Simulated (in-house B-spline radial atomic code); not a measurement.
# Sm¹⁷⁺: excited configurations

Wanted: excitation energies of Sm¹⁷⁺ as differences of total energies (ΔSCF).

Method: Dirac-Hartree-Fock, average of configuration, Fermi nucleus, basis-set limit. Code: in-house B-spline radial atomic code version 1.

### 1 Starting point

| Quantity | Value |
| --- | --- |
| element | samarium (Z = 62) |
| charge | +17 |
| electrons | 45 |
| configuration | [Kr] 4d9 |
| Hamiltonian | Dirac-Coulomb |
| nucleus | Fermi, rms radius 5.082 fm |

The outer shells:

[Kr] 4d9
```
[Kr] core
4d [↑↓][↑↓][↑↓][↑↓][↑ ]
```

The boxes draw the filling by Hund's rule, which heavy ions in jj coupling don't follow; these runs average over all states of the configuration.

Input settings:

```ini
Z = 62
electrons = 45.0
configuration = [Kr] 4d9
hamiltonian = dirac
method = hf
spin_polarised = False
nucleus = fermi
rms_radius = 5.0819
mass_number = 152
atomic_mass = 151.919738646
speed_of_light = 137.035999084
```

The reference is known from an earlier run: -10332.960955 hartree in all. Up to eight levels, counted from the top:

```
orbital  occupation  energy (eV)  <r> (bohr)
  3p3/2           4     -1851.50      0.2556
  3d3/2           4     -1537.17      0.2278
  3d5/2           6     -1510.35      0.2317
  4s1/2           2      -745.54      0.5611
  4p1/2           2      -670.86      0.5700
  4p3/2           4      -640.40      0.5924
  4d3/2         3.6      -516.21      0.6104
  4d5/2         5.4      -510.36      0.6178
```

### 2 [Ar] 3d10 4s2 4p5 4d9 7d1

Changes to the settings of step 1:

```diff
@@ -2,3 +2,3 @@
 electrons = 45.0
-configuration = [Kr] 4d9
+configuration = [Ar] 3d10 4s2 4p5 4d9 7d1
 hamiltonian = dirac
```

Main fields of the result record, rounded:

```text
{
  "status": "converged",
  "iterations": 9,
  "energy [hartree]": {"total": -10313.4447025, "kinetic": 11188.7613307, "nuclear": -24559.6631628, "coulomb": 3272.24169088, "exact_exchange": -214.784561274},
  "breit [hartree]": {"gaunt": 10.34612, "retardation": -1.082425, "frequency_dependence": -0.1331351},
  "qed [hartree]": {"self_energy": 7.225892, "uehling": -1.131724, "wichmann_kroll": 0.03390845},
  "recoil [hartree]": 0.02439404,
  "total_with_corrections [hartree]": -10298.1616747,
  "orbitals [hartree, bohr; first row names the columns]": [
    ["name", "occ", "eps", "<r>"],
    ["1s1/2", 2.0, -1747.2846, 0.022738],
    ["2s1/2", 2.0, -303.10679, 0.096397],
    ["2p1/2", 2.0, -287.44301, 0.080825],
    ["2p3/2", 4.0, -265.22413, 0.087408],
    ["3s1/2", 2.0, -80.594421, 0.25308],
    ["3p1/2", 2.0, -73.836064, 0.24336],
    ["3p3/2", 4.0, -69.222699, 0.25571],
    ["3d3/2", 4.0, -57.702321, 0.22755],
    ["3d5/2", 6.0, -56.714949, 0.23141],
    ["4s1/2", 2.0, -28.246978, 0.55784],
    ["4p1/2", 1.6667, -25.603407, 0.56558],
    ["4p3/2", 3.3333, -24.468244, 0.58739],
    ["4d3/2", 3.6, -19.855732, 0.60343],
    ["4d5/2", 5.4, -19.635975, 0.61052],
    ["7d3/2", 0.4, -4.3407246, 2.9681],
    ["7d5/2", 0.6, -4.3221192, 2.9815]
  ],
  "sum_r [bohr^k]": {"-1": 396.1336, "1": 17.52544, "2": 17.60312},
  "energy_minus_base [hartree]": 19.5162527,
  "energy_minus_base_with_corrections [hartree]": 19.4939355
}
```

Run time: 1.6 s. Hardware: 1 thread, shared host.

energy_minus_base is the energy less that of the reference run.

### 3 [Kr] 4d8 7g1

Changes to the settings of step 2:

```diff
@@ -2,3 +2,3 @@
 electrons = 45.0
-configuration = [Ar] 3d10 4s2 4p5 4d9 7d1
+configuration = [Kr] 4d8 7g1
 hamiltonian = dirac
```

Results of the run:

```text
{
  "status": "converged",
  "iterations": 9,
  "energy [hartree]": {"total": -10317.577218, "kinetic": 11194.1935226, "nuclear": -24568.829372, "coulomb": 3272.63351555, "exact_exchange": -215.574884196},
  "breit [hartree]": {"gaunt": 10.36506, "retardation": -1.085281, "frequency_dependence": -0.1339066},
  "qed [hartree]": {"self_energy": 7.227575, "uehling": -1.131773, "wichmann_kroll": 0.03391053},
  "recoil [hartree]": 0.02440503,
  "total_with_corrections [hartree]": -10302.2772259,
  "orbitals [hartree, bohr; first row names the columns]": [
    ["name", "occ", "eps", "<r>"],
    ["1s1/2", 2.0, -1747.179, 0.022739],
    ["2s1/2", 2.0, -303.10961, 0.096401],
    ["2p1/2", 2.0, -287.43757, 0.080824],
    ["2p3/2", 4.0, -265.22355, 0.087405],
    ["3s1/2", 2.0, -80.603119, 0.25305],
    ["3p1/2", 2.0, -73.853978, 0.24303],
    ["3p3/2", 4.0, -69.238821, 0.25532],
    ["3d3/2", 4.0, -57.699178, 0.22755],
    ["3d5/2", 6.0, -56.711356, 0.23141],
    ["4s1/2", 2.0, -28.346339, 0.5578],
    ["4p1/2", 2.0, -25.576849, 0.56606],
    ["4p3/2", 4.0, -24.438726, 0.58799],
    ["4d3/2", 3.2, -19.911241, 0.60339],
    ["4d5/2", 4.8, -19.691536, 0.61053],
    ["7g7/2", 0.44444, -3.4012908, 3.3845],
    ["7g9/2", 0.55556, -3.4009243, 3.3852]
  ],
  "sum_r [bohr^k]": {"-1": 396.2815, "1": 17.90755, "2": 20.69209},
  "energy_minus_base [hartree]": 15.3837372,
  "energy_minus_base_with_corrections [hartree]": 15.3783843
}
```

Run time: 1.9 s. Hardware: 1 thread, shared host.

Radial density 4πr²n(r) and radial functions P(r) = rR(r):

```
r (bohr)      4πr²n    4d5/2    7g9/2
 0.00241      14.77   0.0001   0.0000
 0.00378      27.81   0.0003   0.0000
 0.00591      47.44   0.0009   0.0000
 0.00924      70.01   0.0033   0.0000
  0.0144      83.70   0.0111   0.0000
  0.0226      78.91   0.0361   0.0000
  0.0353      75.66   0.1056   0.0000
  0.0553      100.6   0.2721   0.0001
  0.0865      101.8   0.5667   0.0006
   0.135      81.35   0.8358   0.0035
   0.212      93.20   0.5844   0.0178
   0.331      41.69  -0.4893   0.0732
   0.517      38.34  -1.4199   0.2245
   0.809      15.29  -1.0230   0.4296
    1.27     0.5598  -0.2232   0.1724
    1.98     0.2474  -0.0096  -0.4966
    3.10     0.1880   0.0000   0.4334
    4.84     0.1699   0.0000   0.4123
    7.58  0.0001397   0.0000   0.0118
    11.8  2.110e-10   0.0000   0.0000
```

On the record's full grid the radial density has clear maxima near r = 0.014, 0.069, 0.21, 0.52, 2.0, 3.9 bohr.

### 4 [Ar] 3d9 4s2 4p6 4d9 6g1

Changes to the settings of step 3:

```diff
@@ -2,3 +2,3 @@
 electrons = 45.0
-configuration = [Kr] 4d8 7g1
+configuration = [Ar] 3d9 4s2 4p6 4d9 6g1
 hamiltonian = dirac
```

Results of the run:

```text
{
  "status": "converged",
  "iterations": 13,
  "energy [hartree]": {"total": -10282.2547802, "kinetic": 11159.7435484, "nuclear": -24459.176026, "coulomb": 3229.04232377, "exact_exchange": -211.864626416},
  "breit [hartree]": {"gaunt": 10.32573, "retardation": -1.081579, "frequency_dependence": -0.1341173},
  "qed [hartree]": {"self_energy": 7.231701, "uehling": -1.132309, "wichmann_kroll": 0.03392664},
  "recoil [hartree]": 0.02441594,
  "total_with_corrections [hartree]": -10266.9870153,
  "orbitals [hartree, bohr; first row names the columns]": [
    ["name", "occ", "eps", "<r>"],
    ["1s1/2", 2.0, -1748.9993, 0.022739],
    ["2s1/2", 2.0, -304.89827, 0.096356],
    ["2p1/2", 2.0, -289.24309, 0.080781],
    ["2p3/2", 4.0, -267.01705, 0.08735],
    ["3s1/2", 2.0, -81.619831, 0.25191],
    ["3p1/2", 2.0, -74.884337, 0.24175],
    ["3p3/2", 4.0, -70.214225, 0.2539],
    ["3d3/2", 3.6, -56.188435, 0.21619],
    ["3d5/2", 5.4, -55.199406, 0.22001],
    ["4s1/2", 2.0, -28.577438, 0.55307],
    ["4p1/2", 2.0, -25.819609, 0.56046],
    ["4p3/2", 4.0, -24.652831, 0.58219],
    ["4d3/2", 3.6, -22.863843, 0.6046],
    ["4d5/2", 5.4, -22.621433, 0.61168],
    ["6g7/2", 0.44444, -4.6363323, 2.321],
    ["6g9/2", 0.55556, -4.6359503, 2.3216]
  ],
  "sum_r [bohr^k]": {"-1": 394.5129, "1": 17.07515, "2": 13.96395},
  "energy_minus_base [hartree]": 50.706175,
  "energy_minus_base_with_corrections [hartree]": 50.6685949
}
```

Wall time 2.4 s (1 thread, shared host).

### 5 Run with [Ar] 3d9 4s2 4p6 4d10

Changes to the settings of step 4:

```diff
@@ -2,3 +2,3 @@
 electrons = 45.0
-configuration = [Ar] 3d9 4s2 4p6 4d9 6g1
+configuration = [Ar] 3d9 4s2 4p6 4d10
 hamiltonian = dirac
```

Results of the run:

```text
{
  "status": "converged",
  "iterations": 9,
  "energy [hartree]": {"total": -10296.5604602, "kinetic": 11173.8595904, "nuclear": -24531.0881126, "coulomb": 3275.10812139, "exact_exchange": -214.440059395},
  "breit [hartree]": {"gaunt": 10.3339, "retardation": -1.08286, "frequency_dependence": -0.1340842},
  "qed [hartree]": {"self_energy": 7.230479, "uehling": -1.13215, "wichmann_kroll": 0.03392185},
  "recoil [hartree]": 0.02441108,
  "total_with_corrections [hartree]": -10281.2868441,
  "orbitals [hartree, bohr; first row names the columns]": [
    ["name", "occ", "eps", "<r>"],
    ["1s1/2", 2.0, -1747.824, 0.022739],
    ["2s1/2", 2.0, -303.72864, 0.096364],
    ["2p1/2", 2.0, -288.06944, 0.080789],
    ["2p3/2", 4.0, -265.84565, 0.08736],
    ["3s1/2", 2.0, -80.556063, 0.25209],
    ["3p1/2", 2.0, -73.814979, 0.24195],
    ["3p3/2", 4.0, -69.152882, 0.25414],
    ["3d3/2", 3.6, -57.875761, 0.2275],
    ["3d5/2", 5.4, -56.874413, 0.23134],
    ["4s1/2", 2.0, -27.765214, 0.55622],
    ["4p1/2", 2.0, -25.031684, 0.56425],
    ["4p3/2", 4.0, -23.883082, 0.58641],
    ["4d3/2", 4.0, -19.264837, 0.60056],
    ["4d5/2", 6.0, -19.041991, 0.60789]
  ],
  "sum_r [bohr^k]": {"-1": 395.6727, "1": 15.45823, "2": 8.389324},
  "energy_minus_base [hartree]": 36.400495,
  "energy_minus_base_with_corrections [hartree]": 36.3687661
}
```

Run time: 0.92 s. Hardware: 1 thread, shared host.

### 6 Configuration [Ar] 3d9 4s2 4p6 4d9 5f1

Changes to the settings of step 5:

```diff
@@ -2,3 +2,3 @@
 electrons = 45.0
-configuration = [Ar] 3d9 4s2 4p6 4d10
+configuration = [Ar] 3d9 4s2 4p6 4d9 5f1
 hamiltonian = dirac
```

Results of the run:

```text
{
  "status": "converged",
  "iterations": 13,
  "energy [hartree]": {"total": -10285.5620049, "kinetic": 11162.9805611, "nuclear": -24479.6317214, "coulomb": 3243.0232162, "exact_exchange": -211.934060818},
  "breit [hartree]": {"gaunt": 10.32541, "retardation": -1.08162, "frequency_dependence": -0.1340961},
  "qed [hartree]": {"self_energy": 7.231478, "uehling": -1.132285, "wichmann_kroll": 0.03392592},
  "recoil [hartree]": 0.02441338,
  "total_with_corrections [hartree]": -10270.2947766,
  "orbitals [hartree, bohr; first row names the columns]": [
    ["name", "occ", "eps", "<r>"],
    ["1s1/2", 2.0, -1748.6669, 0.022739],
    ["2s1/2", 2.0, -304.5565, 0.096355],
    ["2p1/2", 2.0, -288.90316, 0.08078],
    ["2p3/2", 4.0, -266.67629, 0.087348],
    ["3s1/2", 2.0, -81.279623, 0.25195],
    ["3p1/2", 2.0, -74.544111, 0.24179],
    ["3p3/2", 4.0, -69.875644, 0.25395],
    ["3d3/2", 3.6, -55.864697, 0.21631],
    ["3d5/2", 5.4, -54.876123, 0.22013],
    ["4s1/2", 2.0, -28.292888, 0.55364],
    ["4p1/2", 2.0, -25.53642, 0.56114],
    ["4p3/2", 4.0, -24.373229, 0.58294],
    ["4d3/2", 3.6, -22.569708, 0.60564],
    ["4d5/2", 5.4, -22.328136, 0.61275],
    ["5f5/2", 0.42857, -7.9536699, 1.3686],
    ["5f7/2", 0.57143, -7.9404478, 1.3712]
  ],
  "sum_r [bohr^k]": {"-1": 394.8428, "1": 16.14043, "2": 9.989218},
  "energy_minus_base [hartree]": 47.3989503,
  "energy_minus_base_with_corrections [hartree]": 47.3608336
}
```

It took 1.9 s on 1 thread, shared host.

### 7 Energies above the reference

| net move | configuration | energy above the reference (eV) | with Breit, QED, recoil (eV) | largest <r> (bohr) |
| --- | --- | --- | --- | --- |
| 4d → 7g | [Kr] 4d8 7g1 | 418.61 | 418.47 | 3.39 |
| 4p → 7d | [Ar] 3d10 4s2 4p5 4d9 7d1 | 531.06 | 530.46 | 2.98 |
| 3d → 4d | [Ar] 3d9 4s2 4p6 4d10 | 990.51 | 989.64 | 0.608 |
| 3d → 5f | [Ar] 3d9 4s2 4p6 4d9 5f1 | 1289.79 | 1288.75 | 1.37 |
| 3d → 6g | [Ar] 3d9 4s2 4p6 4d9 6g1 | 1379.79 | 1378.76 | 2.32 |

Quantum defects of the promoted electron, δ = n − ζ/√(−2ε) with ζ = 18 and ε its orbital energy in hartree:

| promotion | δ |
| --- | --- |
| 4d → 7g | 0.098 |
| 4p → 7d | 0.883 |
| 3d → 5f | 0.485 |
| 3d → 6g | 0.089 |

The lowest of them is 4d → 7g at 418.61 eV and the highest 3d → 6g at 1379.79 eV. Koopmans' estimate of the ionisation threshold is 510.36 eV; 4 configurations exceed it by over 2 % and could autoionise. Two partly filled shells share a symmetry and can mix in the average, which may lower the energy, for: 4p → 7d; 3d → 5f; 3d → 6g. These are averages over configurations, without correlation, not spectroscopic levels.
